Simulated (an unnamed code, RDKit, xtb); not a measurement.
# Isomers of C2H5ClO2Si, a sample narrowed down, part 2 of 2

A sample of isomers of C2H5ClO2Si is drawn. Aim: find which of them has the lowest free energy at 298.15 K, then its properties. The sample is small against all isomers, and the most stable one of this formula need not be in it.

xtb, the unnamed code and PySCF; isolated molecules.

### 6 Ranking at B3LYP/def2-SVP

```csv
label,spin,r2SCAN-D4/def2-SVP (kcal/mol),"B3LYP/def2-SVP, relaxed (kcal/mol)",time
c403a,singlet,0.0,0.0,21 s
c407a,singlet,1.5,0.8,15 s
c171a,singlet,4.9,3.9,16 s
```

c403a: Bond lengths: C2–O4 1.337 Å, C2–O5 1.203 Å, C1–Si6 1.859 Å, Cl3–Si6 2.071 Å, O4–Si6 1.721 Å, C1–H7 1.101 Å, C1–H8 1.101 Å, C1–H9 1.102 Å, Si6–H10 1.480 Å, C2–H11 1.111 Å. Some angles: C2–O4–Si6 121.4°, O4–C2–O5 124.7°, C1–Si6–Cl3 110.4°, C1–Si6–O4 110.9°, Cl3–Si6–O4 103.1°, O4–C2–H11 110.9°, O5–C2–H11 124.4°, C1–Si6–H10 115.0°, Cl3–Si6–H10 108.1°, O4–Si6–H10 108.6°.

c407a: Bond lengths: C1–C2 1.546 Å, C1–O4 1.430 Å, C2–O5 1.430 Å, Cl3–Si6 2.065 Å, O4–Si6 1.669 Å, O5–Si6 1.669 Å, Si6–H7 1.473 Å, C1–H8 1.101 Å, C1–H9 1.105 Å, C2–H10 1.102 Å, C2–H11 1.105 Å. Some angles: C1–C2–O5 107.5°, C2–C1–O4 107.2°, C1–O4–Si6 109.2°, C2–O5–Si6 110.1°, Cl3–Si6–O4 113.4°, Cl3–Si6–O5 110.6°, O4–Si6–O5 97.3°, C1–C2–H10 111.6°, C1–C2–H11 110.9°, O5–C2–H10 109.4°.

c171a: Bond lengths: C1–C2 1.504 Å, C2–O4 1.209 Å, C2–O5 1.352 Å, Cl3–Si6 2.067 Å, O5–Si6 1.712 Å, C1–H7 1.101 Å, C1–H8 1.101 Å, C1–H9 1.096 Å, Si6–H10 1.478 Å, Si6–H11 1.478 Å. Some angles: C1–C2–O4 125.9°, C1–C2–O5 113.0°, O4–C2–O5 121.2°, C2–O5–Si6 117.1°, Cl3–Si6–O5 104.0°, C2–C1–H7 109.6°, C2–C1–H8 109.7°, C2–C1–H9 109.9°, Cl3–Si6–H10 108.6°, Cl3–Si6–H11 108.6°.

### 7 Are they minima? Harmonic frequencies

The lowest few in one piece go on as finalists. In this search the thermal terms come from GFN2-xTB at its own nearest minimum. The first, c403a:

Contents of start.xyz:

```xyz
11
c403a
C     -2.026118    -1.518193    -0.095942
C      0.420180     0.792630     0.848899
Cl    -2.614921     0.891037    -2.164553
O     -0.329779     0.889646    -0.254000
O      0.060249     0.288043     1.879973
Si    -1.956810     0.329787    -0.282553
H     -1.640980    -1.802663     0.895650
H     -1.415626    -2.009057    -0.870076
H     -3.062745    -1.878020    -0.193084
H     -2.734976     1.088591     0.721553
H      1.423411     1.241057     0.686944
```

Command:

```
$ xtb start.xyz --gfn 2 --ohess tight
```

The log of the run, cut to the lines that bear on the results:

```text
* xtb version 6.7.1
[...]
          :  # basis functions                  41          :
[...]
          :  # electrons                        36          :
[...]
          :  Hamiltonian                  GFN2-xTB          :
[...]
          :  net charge                          0          :
          :  unpaired electrons                  0          :
[...]
   *** convergence criteria satisfied after 15 iterations ***
[...]
   *** GEOMETRY OPTIMIZATION CONVERGED AFTER 11 ITERATIONS ***
[...]
   *** convergence criteria satisfied after 3 iterations ***
[...]
         ::                     SUMMARY                     ::
         :::::::::::::::::::::::::::::::::::::::::::::::::::::
         :: total energy             -21.332822693754 Eh    ::
         :: gradient norm              0.000323971175 Eh/a0 ::
         :: HOMO-LUMO gap              4.550442798276 eV    ::
         ::.................................................::
         :: SCC energy               -21.496418808040 Eh    ::
         :: -> isotropic ES            0.063934034835 Eh    ::
         :: -> anisotropic ES         -0.001266843969 Eh    ::
         :: -> anisotropic XC         -0.002023032031 Eh    ::
         :: -> dispersion             -0.007504051661 Eh    ::
         :: repulsion energy           0.163596114286 Eh    ::
         :: add. restraining           0.000000000000 Eh    ::
         :: total charge              -0.000000000000 e     ::
         :::::::::::::::::::::::::::::::::::::::::::::::::::::
[...]
        18        2.0000           -0.4315204             -11.7423 (HOMO)
        19                         -0.2642951              -7.1918 (LUMO)
[...]
molecular dipole:
                 x           y           z       tot (Debye)
 q only:       -0.494      -0.293      -0.127
   full:       -0.003      -0.251      -0.028       0.641
molecular quadrupole (traceless):
[...]
          | TOTAL ENERGY              -21.332822693799 Eh   |
          | TOTAL ENTHALPY            -21.253973238966 Eh   |
          | TOTAL FREE ENERGY         -21.297196884269 Eh   |
          | GRADIENT NORM               0.000324135737 Eh/α |
[...]
```

### 8 Thermal terms of the finalists

As xtb prints them, at 298.15 K, with its own treatment of low modes:

```csv
label,SMILES,spin,lowest mode (cm⁻¹),zero-point (kcal/mol),G − E (kcal/mol)
c403a,C[Si@H](Cl)OC=O,singlet,45,43.6,22.4
c407a,Cl[SiH]1OCCO1,singlet,76,46.5,26.5
c171a,CC(=O)O[SiH2]Cl,singlet,47,42.8,21.4
```

### 9 The final energy

Single points at CCSD(T)/def2-SVP + MP2/def2-TZVPP - MP2/def2-SVP on the refined geometries decide the order.

c403a, CCSD(T)/def2-SVP:

Contents of input.yaml:

```yaml
crystal:
  periodic: [false, false, false]
  atoms:
    - {symbol: C, position_ang: [-2.026118, -1.518193, -0.095942]}
    - {symbol: C, position_ang: [0.420180, 0.792630, 0.848899]}
    - {symbol: Cl, position_ang: [-2.614921, 0.891037, -2.164553]}
    - {symbol: O, position_ang: [-0.329779, 0.889646, -0.254000]}
    - {symbol: O, position_ang: [0.060249, 0.288043, 1.879973]}
    - {symbol: Si, position_ang: [-1.956810, 0.329787, -0.282553]}
    - {symbol: H, position_ang: [-1.640980, -1.802663, 0.895650]}
    - {symbol: H, position_ang: [-1.415626, -2.009057, -0.870076]}
    - {symbol: H, position_ang: [-3.062745, -1.878020, -0.193084]}
    - {symbol: H, position_ang: [-2.734976, 1.088591, 0.721553]}
    - {symbol: H, position_ang: [1.423411, 1.241057, 0.686944]}
basis:
  gaussian: {orbitals: def2-SVP}
correlation: {method: ccsd_t, frozen_orbitals: {C: 1, Cl: 5, O: 1, Si: 5, H: 0}}
```

Command:

```
$ dft run input.yaml --threads 2 --pin off --max-ram 4350MiB --events-out events.jsonl --progress --plain --runs-dir runs
```

The log of the run, cut to the lines that bear on the results:

```text
Warning: RAYON_NUM_THREADS=2 ignored (pool sized by the plan → 2); use --threads N
Functional definition: HF
  name "HF"
[...]
1134 factors; integrals over basis functions are off by at most 1.1e-3 eV
[...]
mean field -26572.28068181 eV, -976.5133037179 hartree, gradient 1.2e-6 eV, S^2 0.000000; 0 other end points of the search recorded, 0 dependent functions left out
14 core orbitals not correlated: weight in the atoms' cores, before any rotation towards them, 1.000 or more for the frozen orbitals, at most 0.000 for the correlated occupied ones
reference -26572.28068181 eV, -976.5133037179 hartree; 18, 18 occupied and 85, 85 virtual orbitals, 1134 factors
second order -23.36386937 eV of doubles, -0.00000000 eV of singles
cycle   1  -23.86820092 eV  change   -5.0e-1 eV  update   1.2e-1
[...]
cycle   8  -24.65021804 eV  change    4.4e-5 eV  update   4.3e-5
perturbative correction -0.70709253 eV, -0.0259851713 hartree
Total energy: -26597.63799239 eV, -977.4451676937 hartree
```

Run time: 10 s. Hardware: 2 threads of AMD EPYC 9R14 (Zen 4), shared host; peak memory 0.64 GiB.

### 10 c403a at MP2/def2-TZVPP

Changes to input.yaml since step 9:

```diff
@@ -15,3 +15,5 @@
 basis:
-  gaussian: {orbitals: def2-SVP}
-correlation: {method: ccsd_t, frozen_orbitals: {C: 1, Cl: 5, O: 1, Si: 5, H: 0}}
+  gaussian: {orbitals: def2-TZVPP}
+total_charge: 0
+magnetization: {spin_polarized: false, initial_magnetization: 0}
+correlation: {method: mp2, frozen_orbitals: {C: 1, Cl: 5, O: 1, Si: 5, H: 0}}
```

Command:

```
$ dft run input.yaml --threads 2 --pin off --max-ram 4350MiB --events-out events.jsonl --progress --plain --runs-dir runs
```

The log of the run:

```text
Warning: RAYON_NUM_THREADS=2 ignored (pool sized by the plan → 2); use --threads N
[... 2 set-up lines as earlier in the session ...]
  exchange = exact_x
  correlation = 0
1666 factors; integrals over basis functions are off by at most 1.2e-3 eV
mean field evaluation 1: about -26581.8305 eV, gradient 4.8e1 eV
mean field evaluation 2: about -26582.1710 eV, gradient 4.8e1 eV
mean field evaluation 4: about -26586.8527 eV, gradient 4.9e0 eV
mean field evaluation 8: about -26586.9466 eV, gradient 5.6e-1 eV
mean field evaluation 16: about -26586.9485 eV, gradient 2.6e-6 eV
mean field -26586.94853769 eV, -977.0523374791 hartree, gradient 2.6e-6 eV, S^2 0.000000; 0 other end points of the search recorded, 0 dependent functions left out
14 core orbitals not correlated: weight in the atoms' cores, before any rotation towards them, 1.000 or more for the frozen orbitals, at most 0.000 for the correlated occupied ones
reference -26586.94853769 eV, -977.0523374791 hartree; 18, 18 occupied and 246, 246 virtual orbitals, 1666 factors
second order -29.93048507 eV of doubles, -0.00000000 eV of singles
Total energy: -26616.87902276 eV, -978.1522625178 hartree
```

Wall time 5.7 s (2 threads of AMD EPYC 9R14 (Zen 4), shared host); peak memory 0.76 GiB.

### 11 c407a at CCSD(T)/def2-SVP

Contents of input.yaml:

```yaml
basis:
  gaussian:
    orbitals: def2-SVP
crystal:
  periodic: [false, false, false]
  atoms:
    - {symbol: C, position_ang: [-0.377569, 0.321501, 0.583778]}
    - {symbol: C, position_ang: [1.050586, 0.914000, 0.591107]}
    - {symbol: Cl, position_ang: [0.186512, -0.221638, -3.236810]}
    - {symbol: O, position_ang: [-0.340456, -0.860182, -0.220266]}
    - {symbol: O, position_ang: [1.661612, 0.580912, -0.657579]}
    - {symbol: Si, position_ang: [0.875430, -0.715685, -1.353912]}
    - {symbol: H, position_ang: [1.669000, -1.949753, -1.481511]}
    - {symbol: H, position_ang: [-0.715832, 0.058363, 1.598129]}
    - {symbol: H, position_ang: [-1.100092, 1.039378, 0.154298]}
    - {symbol: H, position_ang: [1.034462, 2.009093, 0.709611]}
    - {symbol: H, position_ang: [1.650330, 0.487233, 1.415585]}
total_charge: 0
correlation:
  method: ccsd_t
  frozen_orbitals: {C: 1, Cl: 5, O: 1, Si: 5, H: 0}
magnetization:
  spin_polarized: false
  initial_magnetization: 0
```

Command:

```
$ dft run input.yaml --threads 2 --pin off --max-ram 4350MiB --events-out events.jsonl --progress --plain --runs-dir runs
```

The log of the run, cut to the lines that bear on the results:

```text
Warning: RAYON_NUM_THREADS=2 ignored (pool sized by the plan → 2); use --threads N
[... 2 set-up lines as earlier in the session ...]
[...]
1131 factors; integrals over basis functions are off by at most 1.5e-3 eV
[...]
mean field -26572.28718200 eV, -976.5135425954 hartree, gradient 1.8e-6 eV, S^2 0.000000; 0 other end points of the search recorded, 0 dependent functions left out
14 core orbitals not correlated: weight in the atoms' cores, before any rotation towards them, 1.000 or more for the frozen orbitals, at most 0.000 for the correlated occupied ones
reference -26572.28718200 eV, -976.5135425954 hartree; 18, 18 occupied and 85, 85 virtual orbitals, 1131 factors
second order -23.32618285 eV of doubles, -0.00000000 eV of singles
cycle   1  -23.96715762 eV  change   -6.4e-1 eV  update   1.1e-1
[...]
cycle   9  -24.67159442 eV  change   -8.4e-6 eV  update   1.2e-5
perturbative correction -0.65832433 eV, -0.0241929729 hartree
Total energy: -26597.61710075 eV, -977.4443999402 hartree
```

It took 11 s on 2 threads of AMD EPYC 9R14 (Zen 4), shared host; peak memory 0.64 GiB.

### 12 Putting it together

Energies in kcal/mol from c407a; G adds the thermal terms to the CCSD(T)/def2-SVP + MP2/def2-TZVPP - MP2/def2-SVP energy. The columns left of the relaxed level are at the tight-binding geometries.

```
label           SMILES     spin  GFN2-xTB  HF/STO-3G  r2SCAN-D4/def2-SVP  B3LYP/def2-SVP  HF/def2-SVP  MP2/def2-SVP  CCSD(T)/def2-SVP + MP2/def2-TZVPP - MP2/def2-SVP    G  share at equilibrium     T1
c407a    Cl[SiH]1OCCO1  singlet       0.0        0.0                 0.0             0.0          0.0           0.0                                               0.0  0.0                97.4 %  0.011
c403a  C[Si@H](Cl)OC=O  singlet      30.3       19.7                -1.5            -0.8          0.1          -0.7                                               6.3  2.1                 2.6 %  0.014
c171a  CC(=O)O[SiH2]Cl  singlet      14.3       23.8                 3.4             3.1          3.0           3.6                                              11.6  6.5               < 0.1 %  0.014
```

Lowest found: c407a, `Cl[SiH]1OCCO1`, a singlet. Bond lengths: C1–C2 1.546 Å, C1–O4 1.430 Å, C2–O5 1.430 Å, Cl3–Si6 2.065 Å, O4–Si6 1.669 Å, O5–Si6 1.669 Å, Si6–H7 1.473 Å, C1–H8 1.101 Å, C1–H9 1.105 Å, C2–H10 1.102 Å, C2–H11 1.105 Å. Some angles: C1–C2–O5 107.5°, C2–C1–O4 107.2°, C1–O4–Si6 109.2°, C2–O5–Si6 110.1°, Cl3–Si6–O4 113.4°, Cl3–Si6–O5 110.6°, O4–Si6–O5 97.3°, C1–C2–H10 111.6°, C1–C2–H11 110.9°, O5–C2–H10 109.4°.

```xyz
11

C    -0.3776    0.3215    0.5838
C     1.0506    0.9140    0.5911
Cl    0.1865   -0.2216   -3.2368
O    -0.3405   -0.8602   -0.2203
O     1.6616    0.5809   -0.6576
Si    0.8754   -0.7157   -1.3539
H     1.6690   -1.9498   -1.4815
H    -0.7158    0.0584    1.5981
H    -1.1001    1.0394    0.1543
H     1.0345    2.0091    0.7096
H     1.6503    0.4872    1.4156
```

### 13 Results

This closing draws on all 2 parts.

```
                                 quantity                                                                    value
                   lowest structure found                                                   Cl[SiH]1OCCO1, singlet
                            next finalist                       C[Si@H](Cl)OC=O, singlet, 2.1 kcal/mol higher in G
share at equilibrium, among the finalists                                                                   97.4 %
                                   funnel  23 starts, 21 minima at GFN2-xTB, 7 screening runs, 3 relaxed, 3 ranked
```

The search ends on `Cl[SiH]1OCCO1`. The margin, 2.1 kcal/mol, is modest. GFN2-xTB, HF/STO-3G and HF/def2-SVP already put its bonding pattern lowest among the structures in one piece; r2SCAN-D4/def2-SVP, B3LYP/def2-SVP and MP2/def2-SVP favour the singlet C[Si@H](Cl)OC=O. The search is not exhaustive (a finite list of starts, one conformer a finalist), so a lower isomer can't be ruled out. Only 9 drawn patterns were tried, so whole families of isomers are missing, and the result ranks this sample alone.
